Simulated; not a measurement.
**SnO (tin(ii) oxide): BHLYP/STO-3G**

What is the energy change on altering one bond length of SnO (tin(ii) oxide) at BHLYP/STO-3G? 

The results are computed with an electronic-structure code.

53 further runs of the same task are left out: 19 that didn't finish, 34 set aside as unsound or not needed.

## Step 1: The system as given

SnO has 2 atoms, charge 0, and is taken as a singlet. As SMILES, `[O]=[Sn]`. The shape is that of a PBE0-D4/def2-TZVP optimisation.

Bond lengths: O1–Sn2 1.818 Å.

## Step 2: A single-point energy at BHLYP/STO-3G

Contents of run.yaml:

```yaml
crystal:
  periodic: [false, false, false]
  atoms:
    - symbol: O
      position_ang: [-0.000000, 0.000000, -0.007080]
    - symbol: Sn
      position_ang: [0.000000, -0.000000, 1.810660]
basis:
  gaussian:
    orbitals: STO-3G
hamiltonian:
  xc: {name: BHLYP}
accuracy: high
```

Launch:

```console
dft run run.yaml --threads 1 --pin off --max-ram 3480MiB --events-out events.jsonl --progress --plain --runs-dir runs
```

Standard output:

```text
Warning: RAYON_NUM_THREADS=1 ignored (pool sized by the plan → 1); use --threads N
Functional definition: BHLYP
  name "BHLYP"
  parameter a = 0.5
  exchange = (1 - a)*b88_x + a*exact_x
  correlation = lyp_c
568 factors; integrals over basis functions are off by at most 5.0e-9 eV
mean field evaluation 1: about -164338.2742 eV, gradient 3.7e1 eV
mean field evaluation 2: about -164260.7831 eV, gradient 1.4e2 eV
mean field evaluation 4: about -164345.5906 eV, gradient 2.3e0 eV
mean field evaluation 8: about -164345.6069 eV, gradient 5.6e-2 eV
mean field evaluation 16: about -164345.6220 eV, gradient 4.5e-6 eV
mean field -164345.62197824 eV, -6039.5902102367 hartree, gradient 1.6e-8 eV, S^2 0.000000; 0 other end points of the search recorded, 0 dependent functions left out
reference -164345.62199360 eV, -6039.5902108010 hartree; 29, 29 occupied and 3, 3 virtual orbitals, 568 factors
Total energy: -164345.62199360 eV, -6039.5902108010 hartree
```

Wall time 1.2 s (1 thread of Arm Neoverse V2, shared host); peak memory 0.1 GiB.

## Step 3: The distorted shape at the same level

Contents of run.yaml:

```yaml
basis:
  gaussian:
    orbitals: STO-3G
crystal:
  periodic: [false, false, false]
  atoms:
    - symbol: O
      position_ang: [-0.000000, 0.000000, -0.461540]
    - symbol: Sn
      position_ang: [0.000000, -0.000000, 1.810660]
hamiltonian:
  xc: {name: BHLYP}
accuracy: high
```

Launch:

```console
dft run run.yaml --threads 1 --pin off --max-ram 3480MiB --events-out events.jsonl --progress --plain --runs-dir runs
```

Standard output:

```text
Warning: RAYON_NUM_THREADS=1 ignored (pool sized by the plan → 1); use --threads N
[... 5 set-up lines as earlier in the session ...]
557 factors; integrals over basis functions are off by at most 5.0e-9 eV
mean field evaluation 1: about -164327.9654 eV, gradient 4.4e1 eV
mean field evaluation 2: about -164195.0127 eV, gradient 9.7e1 eV
mean field evaluation 4: about -164326.9838 eV, gradient 4.5e1 eV
mean field evaluation 8: about -164342.2881 eV, gradient 2.0e-1 eV
mean field -164342.28847933 eV, -6039.4677064115 hartree, gradient 8.7e-9 eV, S^2 0.000000; 0 other end points of the search recorded, 0 dependent functions left out
reference -164342.28849508 eV, -6039.4677069902 hartree; 29, 29 occupied and 3, 3 virtual orbitals, 557 factors
Total energy: -164342.28849508 eV, -6039.4677069902 hartree
```

Wall time 1.2 s (1 thread of Arm Neoverse V2, shared host); peak memory 0.1 GiB.

## Step 4: What came out

Level: BHLYP/STO-3G.

| quantity | value |
| --- | --- |
| first shape: total energy | -6039.59021 Eh |
| distorted shape: total energy | -6039.46771 Eh |
| energy change with the O1–Sn2 bond stretched from 1.818 to 2.272 Å | 3.333 eV |

**Reading.** With the O1–Sn2 bond stretched from 1.818 to 2.272 Å the energy rises by 3.33 eV (322 kJ/mol). The first shape isn't relaxed at this level, so the change isn't measured from a minimum. The minimal basis adds a large error of its own. Relativity is left out (first shape) although the molecule holds a heavy atom. Relativity is left out (distorted shape) although the molecule holds a heavy atom.
